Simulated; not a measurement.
# MgTe3: one candidate structure, part 3 of 4

Aim: relax MgTe3 from this start, Na3As type (P6_3/mmc, No. 194), and see where it ends.

DFT PBE, scalar-relativistic, plane waves, PAW.

**4. Relaxing cell and atoms**


Contents of input.yaml:

```yaml
crystal:
  lattice:
    - [4.9619150554, 0.0, 0.0]
    - [-2.4809575277, 4.2971444894, 0.0]
    - [0.0, 0.0, 12.1202214913]
  atoms:
    - { symbol: Mg, position: [0.3333333333, 0.6666666667, 0.25] }
    - { symbol: Mg, position: [0.6666666667, 0.3333333333, 0.75] }
    - { symbol: Te, position: [0.0, 0.0, 0.25] }
    - { symbol: Te, position: [0.0, 0.0, 0.75] }
    - { symbol: Te, position: [0.3333333333, 0.6666666667, 0.5300949386] }
    - { symbol: Te, position: [0.6666666667, 0.3333333333, 0.0300949386] }
    - { symbol: Te, position: [0.3333333333, 0.6666666667, 0.9699050614] }
    - { symbol: Te, position: [0.6666666667, 0.3333333333, 0.4699050614] }
basis:
  ecutwfc: 420
kpoints:
  mp_grid: { grid: [12, 12, 4] }
hamiltonian:
  xc: pbe
scf:
  occupations: { method: gaussian, width: 0.1 }
output:
  forces: true
  stress: true
  eigenvalues: true
relax:
  adjacent_minimum: "off"
  f_tol: 0.01
  max_steps: 80
  cell: { stress_tol: 0.05 }
```

Started as:

```sh
$ dft run input.yaml --threads 1 --pin off --max-ram 2560MiB --backend cpu --events-out ev --progress --plain --runs-dir out
```

What it wrote:

```text
Warning: RAYON_NUM_THREADS=1 ignored (pool sized by the plan → 1); use --threads N
[... 9 set-up lines as earlier in the session ...]
Crystal: 8 atoms, lattice volume = 258.428 Å³
Basis set: ecut = 420 eV, 5027 PW (Γ), exchange–correlation on 72×72×180 points (8 copies of the dense FFT grid, shifted against one another)
Bands: 70, of which v1, the nominal top of the filled ones, is band 58 counted from 1 (57 counted from 0)
[... 1 set-up line as earlier in the session ...]
Space group: P63/mmc (ITA 194), of the structure as read, at distance tolerance 6.4e-5 Å
k-points: 57 of 576
[... 8 set-up lines as earlier in the session ...]
SCF iter   1: F=—  HF=-45728.957194 eV  |F-HF|=—  |Δ(HF+E_count)|=         —  Δρ=2.56e-3  dr2=5.88e-2  ethr=1.77e-3  ⟨swp⟩=8.0  Hψ=16552  notcnv=0  defer=35
preconditioner: auto → LDOS  [metal: Δε(μ)=0.060 eV  Ē_g=8.287 eV  σ=0.100 eV  W_gap=0.33  n_scr=50 (ndim 8)  ℏωp=14.6 eV  f_vac=0.021  D(μ)=0.94/eV (n_scr^D=2)  β→1.0]
SCF iter   2: F=—  HF=-45728.957246 eV  |F-HF|=—  |Δ(HF+E_count)|=   5.18e-5  Δρ=2.26e-3  dr2=5.77e-2  ethr=5.07e-5  ⟨swp⟩=2.1  Hψ=7344  notcnv=0  defer=312
SCF iter   3: F=—  HF=-45728.942891 eV  |F-HF|=—  |Δ(HF+E_count)|=   1.44e-2  Δρ=3.49e-4  dr2=6.49e-4  ethr=4.97e-5  ⟨swp⟩=2.0  Hψ=4685  notcnv=0  defer=312
SCF iter   4: F=—  HF=-45728.942978 eV  |F-HF|=—  |Δ(HF+E_count)|=   8.63e-5  Δρ=9.22e-5  dr2=2.27e-5  ethr=5.59e-7  ⟨swp⟩=2.3  Hψ=6399  notcnv=0  defer=312
SCF iter   5: F=—  HF=-45728.942960 eV  |F-HF|=—  |Δ(HF+E_count)|=   1.81e-5  Δρ=1.88e-5  dr2=1.13e-6  ethr=1.95e-8  ⟨swp⟩=2.0  Hψ=6586  notcnv=0  defer=247
SCF iter   6: F=-45728.942960 eV  HF=-45728.942960 eV  |F-HF|=8.05e-9  |Δ(HF+E_count)|=   7.28e-7  Δρ=5.46e-6  dr2=6.48e-8  ethr=8.62e-11  ⟨swp⟩=11.9  Hψ=20888  notcnv=0
SCF 1 converged in 6 iterations: F = -45728.942960 eV  dr2 = 6.48e-8
relax step   1: F+E_penalty+E_count = -45728.94296040 eV  Δ(F+E_penalty+E_count) = +0.000e0 eV  max|allowed force component| = 1.690e-2 eV/Å  Δτ_max = 0.0000 Å  P = +0.190 GPa  Ω = 258.428 Å³  (6 SCF iters, dr2 threshold 1.00e-7 eV, accepted)
Crystal: 8 atoms, lattice volume = 261.858 Å³
Basis set: ecut = 420 eV, 5063 PW (Γ), exchange–correlation on 72×72×180 points (8 copies of the dense FFT grid, shifted against one another)
[... 2 set-up lines as earlier in the session ...]
iter 1 solved again at ethr=2.42e-6 eV; its pass at ethr=3.10e-3 eV (dr2=2.81e-3 eV) is discarded
SCF iter   1: F=—  HF=-45728.943808 eV  |F-HF|=—  |Δ(HF+E_count)|=         —  Δρ=8.25e-4  dr2=2.75e-3  ethr=2.42e-6  ⟨swp⟩=2.1  Hψ=20929  notcnv=0
preconditioner: auto → LDOS  [metal: Δε(μ)=0.014 eV  Ē_g=8.266 eV  σ=0.100 eV  W_gap=0.08  n_scr=50 (ndim 8)  ℏωp=14.5 eV  f_vac=0.025  D(μ)=0.83/eV (n_scr^D=2)  β→1.0]
SCF iter   2: F=—  HF=-45728.943890 eV  |F-HF|=—  |Δ(HF+E_count)|=   8.19e-5  Δρ=8.48e-4  dr2=2.80e-3  ethr=2.37e-6  ⟨swp⟩=2.5  Hψ=7015  notcnv=0
SCF iter   3: F=—  HF=-45728.942832 eV  |F-HF|=—  |Δ(HF+E_count)|=   1.06e-3  Δρ=7.03e-5  dr2=2.06e-5  ethr=2.37e-6  ⟨swp⟩=2.0  Hψ=6848  notcnv=0
SCF iter   4: F=—  HF=-45728.942808 eV  |F-HF|=—  |Δ(HF+E_count)|=   2.42e-5  Δρ=2.45e-5  dr2=5.63e-6  ethr=1.77e-8  ⟨swp⟩=2.9  Hψ=7157  notcnv=0
SCF iter   5: F=-45728.942807 eV  HF=-45728.942807 eV  |F-HF|=1.92e-8  |Δ(HF+E_count)|=   1.30e-6  Δρ=5.41e-6  dr2=5.26e-8  ethr=1.18e-10  ⟨swp⟩=6.1  Hψ=19398  notcnv=0
SCF 2 converged in 5 iterations: F = -45728.942807 eV  dr2 = 5.26e-8
relax step   2: F+E_penalty+E_count = -45728.94280685 eV  Δ(F+E_penalty+E_count) = +1.535e-4 eV  max|allowed force component| = 5.548e-2 eV/Å  Δτ_max = 0.0192 Å  P = -0.103 GPa  Ω = 261.858 Å³  energy of the carried Pulay correction = -4.118e-4 eV  (5 SCF iters, dr2 threshold 1.37e-7 eV, accepted)
Crystal: 8 atoms, lattice volume = 260.560 Å³
iter 1 solved again at ethr=6.95e-7 eV; its pass at ethr=3.10e-3 eV (dr2=8.06e-4 eV) is discarded
SCF iter   1: F=—  HF=-45728.944902 eV  |F-HF|=—  |Δ(HF+E_count)|=         —  Δρ=4.44e-4  dr2=8.08e-4  ethr=6.95e-7  ⟨swp⟩=3.1  Hψ=18530  notcnv=0
preconditioner: auto → LDOS  [metal: Δε(μ)=0.062 eV  Ē_g=8.272 eV  σ=0.100 eV  W_gap=0.32  n_scr=50 (ndim 8)  ℏωp=14.5 eV  f_vac=0.024  D(μ)=0.89/eV (n_scr^D=2)  β→1.0]
SCF iter   2: F=—  HF=-45728.944930 eV  |F-HF|=—  |Δ(HF+E_count)|=   2.84e-5  Δρ=4.54e-4  dr2=8.24e-4  ethr=6.95e-7  ⟨swp⟩=2.5  Hψ=7013  notcnv=0
SCF iter   3: F=—  HF=-45728.944632 eV  |F-HF|=—  |Δ(HF+E_count)|=   2.98e-4  Δρ=3.74e-5  dr2=5.75e-6  ethr=6.95e-7  ⟨swp⟩=2.0  Hψ=6848  notcnv=0
SCF iter   4: F=—  HF=-45728.944603 eV  |F-HF|=—  |Δ(HF+E_count)|=   2.94e-5  Δρ=1.17e-5  dr2=1.16e-6  ethr=4.95e-9  ⟨swp⟩=2.3  Hψ=6842  notcnv=0
SCF iter   5: F=-45728.944603 eV  HF=-45728.944603 eV  |F-HF|=9.40e-9  |Δ(HF+E_count)|=   2.83e-7  Δρ=2.62e-6  dr2=1.16e-8  ethr=1.66e-10  ⟨swp⟩=4.9  Hψ=18912  notcnv=0
SCF 3 converged in 5 iterations: F = -45728.944603 eV  dr2 = 1.16e-8
relax step   3: F+E_penalty+E_count = -45728.94460259 eV  Δ(F+E_penalty+E_count) = -1.796e-3 eV  max|allowed force component| = 1.324e-2 eV/Å  Δτ_max = 0.0103 Å  P = +0.007 GPa  Ω = 260.560 Å³  energy of the carried Pulay correction = -2.565e-4 eV  (5 SCF iters, dr2 threshold 1.92e-7 eV, accepted)
Crystal: 8 atoms, lattice volume = 260.659 Å³
iter 1 solved again at ethr=3.09e-8 eV; its pass at ethr=3.10e-3 eV (dr2=3.59e-5 eV) is discarded
SCF iter   1: F=—  HF=-45728.945008 eV  |F-HF|=—  |Δ(HF+E_count)|=         —  Δρ=1.03e-4  dr2=5.13e-5  ethr=3.09e-8  ⟨swp⟩=3.0  Hψ=19429  notcnv=0
preconditioner: auto → LDOS  [metal: Δε(μ)=0.061 eV  Ē_g=8.273 eV  σ=0.100 eV  W_gap=0.32  n_scr=50 (ndim 8)  ℏωp=14.5 eV  f_vac=0.024  D(μ)=0.92/eV (n_scr^D=2)  β→1.0]
SCF iter   2: F=—  HF=-45728.945020 eV  |F-HF|=—  |Δ(HF+E_count)|=   1.15e-5  Δρ=7.15e-5  dr2=3.12e-5  ethr=3.09e-8  ⟨swp⟩=2.1  Hψ=6872  notcnv=0
SCF iter   3: F=—  HF=-45728.944972 eV  |F-HF|=—  |Δ(HF+E_count)|=   4.74e-5  Δρ=1.29e-5  dr2=8.97e-7  ethr=2.69e-8  ⟨swp⟩=2.0  Hψ=6848  notcnv=0
SCF iter   4: F=—  HF=-45728.944972 eV  |F-HF|=—  |Δ(HF+E_count)|=   2.00e-7  Δρ=2.87e-6  dr2=4.64e-8  ethr=7.73e-10  ⟨swp⟩=2.0  Hψ=6857  notcnv=0
SCF iter   5: F=-45728.944972 eV  HF=-45728.944972 eV  |F-HF|=1.75e-10  |Δ(HF+E_count)|=   8.33e-9  Δρ=6.78e-7  dr2=1.26e-9  ethr=2.74e-11  ⟨swp⟩=6.6  Hψ=15728  notcnv=0
SCF 4 converged in 5 iterations: F = -45728.944972 eV  dr2 = 1.26e-9
relax step   4: F+E_penalty+E_count = -45728.94497225 eV  Δ(F+E_penalty+E_count) = -3.697e-4 eV  max|allowed force component| = 7.013e-3 eV/Å  Δτ_max = 0.0015 Å  P = +0.022 GPa  Ω = 260.659 Å³  energy of the carried Pulay correction = -2.685e-4 eV  (5 SCF iters, dr2 threshold 3.17e-8 eV, accepted)
Crystal: 8 atoms, lattice volume = 262.178 Å³
Basis set: ecut = 420 eV, 5111 PW (Γ), exchange–correlation on 72×72×180 points (8 copies of the dense FFT grid, shifted against one another)
iter 1 solved again at ethr=7.50e-7 eV; its pass at ethr=3.10e-3 eV (dr2=8.70e-4 eV) is discarded
SCF iter   1: F=—  HF=-45728.946216 eV  |F-HF|=—  |Δ(HF+E_count)|=         —  Δρ=4.02e-4  dr2=8.75e-4  ethr=7.50e-7  ⟨swp⟩=2.1  Hψ=20802  notcnv=0
preconditioner: auto → LDOS  [metal: Δε(μ)=0.014 eV  Ē_g=8.268 eV  σ=0.100 eV  W_gap=0.08  n_scr=50 (ndim 8)  ℏωp=14.5 eV  f_vac=0.024  D(μ)=1.02/eV (n_scr^D=2)  β→1.0]
SCF iter   2: F=—  HF=-45728.946131 eV  |F-HF|=—  |Δ(HF+E_count)|=   8.49e-5  Δρ=2.05e-4  dr2=3.82e-4  ethr=7.50e-7  ⟨swp⟩=3.0  Hψ=8051  notcnv=0
SCF iter   3: F=—  HF=-45728.945985 eV  |F-HF|=—  |Δ(HF+E_count)|=   1.46e-4  Δρ=3.45e-5  dr2=6.10e-6  ethr=3.29e-7  ⟨swp⟩=2.5  Hψ=5964  notcnv=0
SCF iter   4: F=—  HF=-45728.945965 eV  |F-HF|=—  |Δ(HF+E_count)|=   2.06e-5  Δρ=9.28e-6  dr2=3.37e-7  ethr=5.26e-9  ⟨swp⟩=2.0  Hψ=6730  notcnv=0
SCF iter   5: F=-45728.945965 eV  HF=-45728.945965 eV  |F-HF|=1.35e-8  |Δ(HF+E_count)|=   4.40e-8  Δρ=2.42e-6  dr2=2.43e-8  ethr=2.49e-11  ⟨swp⟩=7.8  Hψ=18606  notcnv=0
SCF 5 converged in 5 iterations: F = -45728.945965 eV  dr2 = 2.43e-8
relax step   5: F+E_penalty+E_count = -45728.94596466 eV  Δ(F+E_penalty+E_count) = -9.924e-4 eV  max|allowed force component| = 1.469e-3 eV/Å  Δτ_max = 0.0013 Å  P = +0.015 GPa  Ω = 262.178 Å³  energy of the carried Pulay correction = -4.499e-4 eV  (5 SCF iters, dr2 threshold 2.89e-8 eV, accepted)
Crystal: 8 atoms, lattice volume = 262.911 Å³
Basis set: ecut = 420 eV, 5147 PW (Γ), exchange–correlation on 72×72×180 points (8 copies of the dense FFT grid, shifted against one another)
iter 1 solved again at ethr=1.12e-7 eV; its pass at ethr=3.10e-3 eV (dr2=1.30e-4 eV) is discarded
SCF iter   1: F=—  HF=-45728.946058 eV  |F-HF|=—  |Δ(HF+E_count)|=         —  Δρ=1.67e-4  dr2=1.58e-4  ethr=1.12e-7  ⟨swp⟩=3.0  Hψ=19399  notcnv=0
preconditioner: auto → LDOS  [metal: Δε(μ)=0.019 eV  Ē_g=8.262 eV  σ=0.100 eV  W_gap=0.11  n_scr=50 (ndim 8)  ℏωp=14.5 eV  f_vac=0.025  D(μ)=1.06/eV (n_scr^D=2)  β→1.0]
SCF iter   2: F=—  HF=-45728.946046 eV  |F-HF|=—  |Δ(HF+E_count)|=   1.20e-5  Δρ=8.56e-5  dr2=7.10e-5  ethr=1.12e-7  ⟨swp⟩=3.0  Hψ=8370  notcnv=0
SCF iter   3: F=—  HF=-45728.946039 eV  |F-HF|=—  |Δ(HF+E_count)|=   7.29e-6  Δρ=1.41e-5  dr2=9.84e-7  ethr=6.12e-8  ⟨swp⟩=2.0  Hψ=5138  notcnv=0
SCF iter   4: F=—  HF=-45728.946006 eV  |F-HF|=—  |Δ(HF+E_count)|=   3.28e-5  Δρ=4.11e-6  dr2=7.15e-8  ethr=8.48e-10  ⟨swp⟩=2.0  Hψ=6863  notcnv=0
SCF iter   5: F=—  HF=-45728.946006 eV  |F-HF|=—  |Δ(HF+E_count)|=   1.28e-8  Δρ=9.86e-7  dr2=3.98e-9  ethr=6.16e-11  ⟨swp⟩=2.0  Hψ=6850  notcnv=0
SCF iter   6: F=—  HF=-45728.946006 eV  |F-HF|=—  |Δ(HF+E_count)|=  2.18e-10  Δρ=2.56e-7  dr2=1.56e-10  ethr=3.43e-12  ⟨swp⟩=2.0  Hψ=6824  notcnv=0
SCF iter   7: F=-45728.946006 eV  HF=-45728.946006 eV  |F-HF|=0.00e0  |Δ(HF+E_count)|=  1.60e-10  Δρ=6.62e-8  dr2=1.09e-11  ethr=1.00e-12  ⟨swp⟩=5.6  Hψ=15197  notcnv=0
SCF 6 converged in 7 iterations: F = -45728.946006 eV  dr2 = 1.09e-11
relax step   6: F+E_penalty+E_count = -45728.94600597 eV  Δ(F+E_penalty+E_count) = -4.130e-5 eV  max|allowed force component| = 1.096e-3 eV/Å  Δτ_max = 0.0004 Å  P = -0.000 GPa  Ω = 262.911 Å³  energy of the carried Pulay correction = -5.371e-4 eV  (7 SCF iters, accepted)
Initial wavefunctions: pseudopotential atomic-orbital guess (no wavefunctions were taken with the density)
iter 1 solved again at ethr=5.30e-7 eV; its pass at ethr=3.10e-3 eV (dr2=6.14e-4 eV) is discarded
SCF iter   1: F=—  HF=-45728.944516 eV  |F-HF|=—  |Δ(HF+E_count)|=         —  Δρ=1.89e-4  dr2=2.12e-6  ethr=5.30e-7  ⟨swp⟩=3.1  Hψ=27084  notcnv=0
preconditioner: auto → LDOS  [metal: Δε(μ)=0.020 eV  Ē_g=8.261 eV  σ=0.100 eV  W_gap=0.11  n_scr=50 (ndim 8)  ℏωp=14.5 eV  f_vac=0.025  D(μ)=1.05/eV (n_scr^D=2)  β→1.0]
SCF iter   2: F=—  HF=-45728.946500 eV  |F-HF|=—  |Δ(HF+E_count)|=   1.98e-3  Δρ=6.40e-6  dr2=1.57e-7  ethr=1.83e-9  ⟨swp⟩=2.5  Hψ=7508  notcnv=0
SCF iter   3: F=—  HF=-45728.946500 eV  |F-HF|=—  |Δ(HF+E_count)|=   4.79e-9  Δρ=2.35e-6  dr2=4.17e-8  ethr=1.35e-10  ⟨swp⟩=2.0  Hψ=6843  notcnv=0
SCF iter   4: F=—  HF=-45728.946500 eV  |F-HF|=—  |Δ(HF+E_count)|=   1.53e-8  Δρ=6.69e-7  dr2=4.13e-9  ethr=3.60e-11  ⟨swp⟩=2.9  Hψ=6871  notcnv=0
SCF iter   5: F=—  HF=-45728.946500 eV  |F-HF|=—  |Δ(HF+E_count)|=  7.93e-10  Δρ=2.21e-7  dr2=1.70e-10  ethr=3.56e-12  ⟨swp⟩=2.0  Hψ=5693  notcnv=0
SCF iter   6: F=-45728.946500 eV  HF=-45728.946500 eV  |F-HF|=1.46e-11  |Δ(HF+E_count)|=  2.11e-10  Δρ=5.00e-8  dr2=1.27e-11  ethr=1.00e-12  ⟨swp⟩=7.0  Hψ=16989  notcnv=0
SCF 7 converged in 6 iterations: F = -45728.946500 eV  dr2 = 1.27e-11
relax step   7: F+E_penalty+E_count = -45728.94650012 eV  Δ(F+E_penalty+E_count) = -4.942e-4 eV  max|allowed force component| = 1.090e-3 eV/Å  Δτ_max = 0.0000 Å  P = -0.001 GPa  Ω = 262.911 Å³  stress off target by 2.14e-3 GPa  SCF on the basis re-selected at this cell (its energy is not comparable with the rows above)  (6 SCF iters)
basis re-selected at this cell: Δ(F+E_penalty+E_count) = -4.942e-4 eV, ΔP = -0.001 GPa vs the last step (what re-selecting the basis moved, of the pressure what is left beyond the Pulay correction that the steps carried, after the strain that the cell walked since its last selection, with what the two solves' SCF thresholds leave and, on support functions, any second-order correction that the steps lacked; it is no measure of the basis error at this ecutwfc). This SCF's stress stands 2.14e-3 GPa from its target on what of the cell is left free (relax.cell.stress_tol is 5.00e-2 GPa) and its largest allowed force component is 1.09e-3 eV/Å (relax.f_tol is 1.00e-2 eV/Å): within both
SCF converged after 6 iterations
Free energy (F): -45728.946500 eV
Harris-Foulkes:  -45728.946500 eV  (|F-HF|=1.46e-11)
Internal energy: -45728.941231 eV  (E = F + TS)
E sigma→0 (E₀):  -45728.943866 eV
Entropy (-TS):   -0.005269 eV (-0.659 meV/atom)
Fermi energy:    7.371580 eV
--- Per-component energies (eV) ---
  E_band       = -2384.208648
  E_kinetic    = 1230.321958
  E_local      = -11332.129162  (includes V_loc(G=0)·N_el)
  E_nonlocal   = -1670.614170
  E_hartree    = 6210.988406
  E_xc         = -801.102107
  E_vxc        = -695.933468  (∫ρ·V_xc dr)
  E_paw        = -28559.448212  (= ΣΔE_a)
  E_vpaw       = -2337.829594  (= ΣTr[D̂ρ^β])
  E_aug_tail   = -0.001105  (compensation charges beyond the density's cutoff)
  E_ewald      = -10806.956839
  E_smearing   = -0.005269  (= −TS)
  E_closure    = -0.000000  (closes the sum)
  Σ components = -45728.946500   (vs F -45728.946500, Δ=0.00e0)
--- Forces (eV/Å), atoms counted from 1 ---
  atom   1  Mg     0.00000000    -0.00000000     0.00000000
  atom   2  Mg    -0.00000000     0.00000000     0.00000000
  atom   3  Te     0.00000000     0.00000000     0.00000000
  atom   4  Te    -0.00000000    -0.00000000     0.00000000
  atom   5  Te    -0.00000000    -0.00000000    -0.00109047
  atom   6  Te     0.00000000     0.00000000    -0.00109047
  atom   7  Te    -0.00000000    -0.00000000     0.00109047
  atom   8  Te     0.00000000     0.00000000     0.00109047
  max |Σ_I F_I| component: 9.25e-18 eV/Å
--- Stress (GPa, compression-positive) ---
       -0.002144       0.000000       0.000000
        0.000000      -0.002144       0.000000
        0.000000       0.000000       0.001480
  P = ⅓ Tr σ = -0.0009 GPa (-0.009 kbar)
--- Band table (eV; the first three rows and the last of 57) ---
  k-point 0: bands = ["-69.1087", "-69.1087", "-35.8968", "-35.8968", "-35.8463", "-35.8463", "-35.8463", "-35.8463", "-30.0749", "-30.0749", "-30.0749", "-30.0749", "-30.0336", "-30.0336", "-30.0336", "-30.0336", "-29.8681", "-29.8681", "-29.8680", "-29.8680", "-29.8644", "-29.8644", "-29.8644", "-29.8644", "-29.8271", "-29.8271", "-29.7972", "-29.7972", "-28.6126", "-28.6126", "-28.6126", "-28.6126", "-28.5694", "-28.5694", "-28.5694", "-28.5694", "-28.5618", "-28.5617", "-5.7911", "-5.7172", "-3.2361", "-2.9548", "-1.4718", "-1.3410", "3.3622", "3.4748", "3.4748", "3.5038", "3.5038", "4.0953", "5.5664", "5.5664", "5.7028", "5.7977", "5.7977", "6.7808", "7.1957", "7.1957", "7.3038", "7.5907", "7.6103", "7.6103", "8.1487", "9.5988", "10.7217", "10.7217", "11.5072", "11.5072", "11.7066", "12.1793"]
  k-point 1: bands = ["-69.1087", "-69.1087", "-35.8968", "-35.8968", "-35.8463", "-35.8463", "-35.8463", "-35.8463", "-30.0749", "-30.0749", "-30.0749", "-30.0749", "-30.0336", "-30.0336", "-30.0336", "-30.0336", "-29.8681", "-29.8681", "-29.8681", "-29.8681", "-29.8644", "-29.8644", "-29.8644", "-29.8644", "-29.8271", "-29.8271", "-29.7972", "-29.7972", "-28.6126", "-28.6126", "-28.6126", "-28.6126", "-28.5694", "-28.5694", "-28.5694", "-28.5694", "-28.5618", "-28.5617", "-5.7808", "-5.7285", "-3.1974", "-2.9991", "-1.4491", "-1.3571", "3.4426", "3.4789", "3.4789", "3.4995", "3.4995", "3.9436", "5.5950", "5.5950", "5.7570", "5.7570", "5.9152", "6.6974", "7.2630", "7.2630", "7.2807", "7.3762", "7.5548", "7.5548", "8.4303", "9.3515", "10.7793", "10.7793", "11.2824", "11.2824", "12.0980", "12.3904"]
  k-point 2: bands = ["-69.1087", "-69.1087", "-35.8968", "-35.8968", "-35.8463", "-35.8463", "-35.8463", "-35.8463", "-30.0749", "-30.0749", "-30.0749", "-30.0749", "-30.0336", "-30.0336", "-30.0336", "-30.0336", "-29.8680", "-29.8680", "-29.8680", "-29.8680", "-29.8644", "-29.8644", "-29.8644", "-29.8644", "-29.8271", "-29.8271", "-29.7972", "-29.7972", "-28.6126", "-28.6126", "-28.6126", "-28.6126", "-28.5694", "-28.5694", "-28.5694", "-28.5694", "-28.5617", "-28.5617", "-5.7552", "-5.7552", "-3.1010", "-3.1010", "-1.3998", "-1.3998", "3.4891", "3.4891", "3.4891", "3.4891", "3.6625", "3.6625", "5.6701", "5.6701", "5.6701", "5.6701", "6.3533", "6.3533", "7.2551", "7.2551", "7.4146", "7.4146", "7.4146", "7.4146", "8.8867", "8.8867", "10.9691", "10.9691", "10.9691", "10.9691", "12.8136", "12.8136"]
  k-point 56: bands = ["-69.1087", "-69.1087", "-35.8968", "-35.8968", "-35.8463", "-35.8463", "-35.8462", "-35.8462", "-30.1009", "-30.1009", "-30.0530", "-30.0530", "-30.0530", "-30.0530", "-30.0034", "-30.0034", "-29.8765", "-29.8765", "-29.8765", "-29.8765", "-29.8704", "-29.8704", "-29.8658", "-29.8658", "-29.8030", "-29.8030", "-29.8030", "-29.8030", "-28.6128", "-28.6128", "-28.6127", "-28.6127", "-28.5694", "-28.5694", "-28.5694", "-28.5694", "-28.5615", "-28.5615", "-4.1123", "-4.1123", "-4.1006", "-4.1006", "-2.8304", "-2.8304", "2.1759", "2.1759", "3.3059", "3.3059", "3.6814", "3.6814", "5.4552", "5.4552", "5.5557", "5.5557", "6.2048", "6.2048", "7.2725", "7.2725", "7.6671", "7.6671", "9.9727", "9.9727", "10.8296", "10.8296", "11.2423", "11.2423", "11.8598", "11.8598", "12.9034", "12.9034"]
--- Relaxed structure (6 steps of the walk, 6 accepted, 1 SCFs on fresh bases) ---
  F+E_penalty+E_count = -45728.94650012 eV   max|allowed force component| = 1.090e-3 eV/Å   (the final SCF, on the basis selected at the relaxed cell)
  cell:  # Å, volume = 262.9114 Å³
    - [4.9532868334500755, 0.0, 0.0]
    - [-2.4766434167250377, 4.289672229998745, 0.0]
    - [0.0, 0.0, 12.373478996566798]
  atoms:
    - { symbol: Mg, position: [0.3333333333333333, 0.6666666666666666, 0.25] }
    - { symbol: Mg, position: [0.6666666666666666, 0.3333333333333333, 0.7500000000000001] }
    - { symbol: Te, position: [8.076015256257894e-33, 1.2685129879089985e-32, 0.25] }
    - { symbol: Te, position: [-7.873630828077444e-33, -1.2891483248732538e-32, 0.7500000000000001] }
    - { symbol: Te, position: [0.3333333333333333, 0.6666666666666666, 0.5296336269371826] }
    - { symbol: Te, position: [0.6666666666666666, 0.3333333333333333, 0.029633626937182498] }
    - { symbol: Te, position: [0.3333333333333333, 0.6666666666666666, 0.9703663730628176] }
    - { symbol: Te, position: [0.6666666666666666, 0.3333333333333333, 0.4703663730628174] }
```

It took 3.1 min on 1 thread of Intel Xeon 6975P-C (Granite Rapids), shared host; peak memory 1 GiB.

Relaxation path:

| step | energy from step 1 (eV/cell) | largest force component (eV/Å) | pressure (GPa) | volume (Å³) |
| --- | --- | --- | --- | --- |
| 1 | 0.0000 | 0.0169 | 0.19 | 258.43 |
| 2 | 0.0002 | 0.0555 | -0.10 | 261.86 |
| 3 | -0.0016 | 0.0132 | 0.01 | 260.56 |
| 4 | -0.0020 | 0.0070 | 0.02 | 260.66 |
| 5 | -0.0030 | 0.0015 | 0.02 | 262.18 |
| 6 | -0.0030 | 0.0011 | 0.00 | 262.91 |
| 7 | -0.0035 | 0.0011 | 0.00 | 262.91 |

Step 1 is the start. Step 7 repeats the geometry before it on a plane-wave basis chosen anew for that cell, so its energy need not be comparable with the rows above.

|  | before | after | change |
| --- | --- | --- | --- |
| a (Å) | 4.962 | 4.953 | -0.2 % |
| b (Å) | 4.962 | 4.953 | -0.2 % |
| c (Å) | 12.120 | 12.373 | +2.1 % |
| volume (Å³/atom) | 32.30 | 32.86 | +1.7 % |
| shortest distance (Å) | 2.865 | 2.860 | -0.2 % |
| space group (0.01 Å) | P6_3/mmc | P6_3/mmc | same |

Forces and stress were held to the start's 24 operations: a distortion of lower symmetry was not tested.

(Continued in part 4 of 4.)
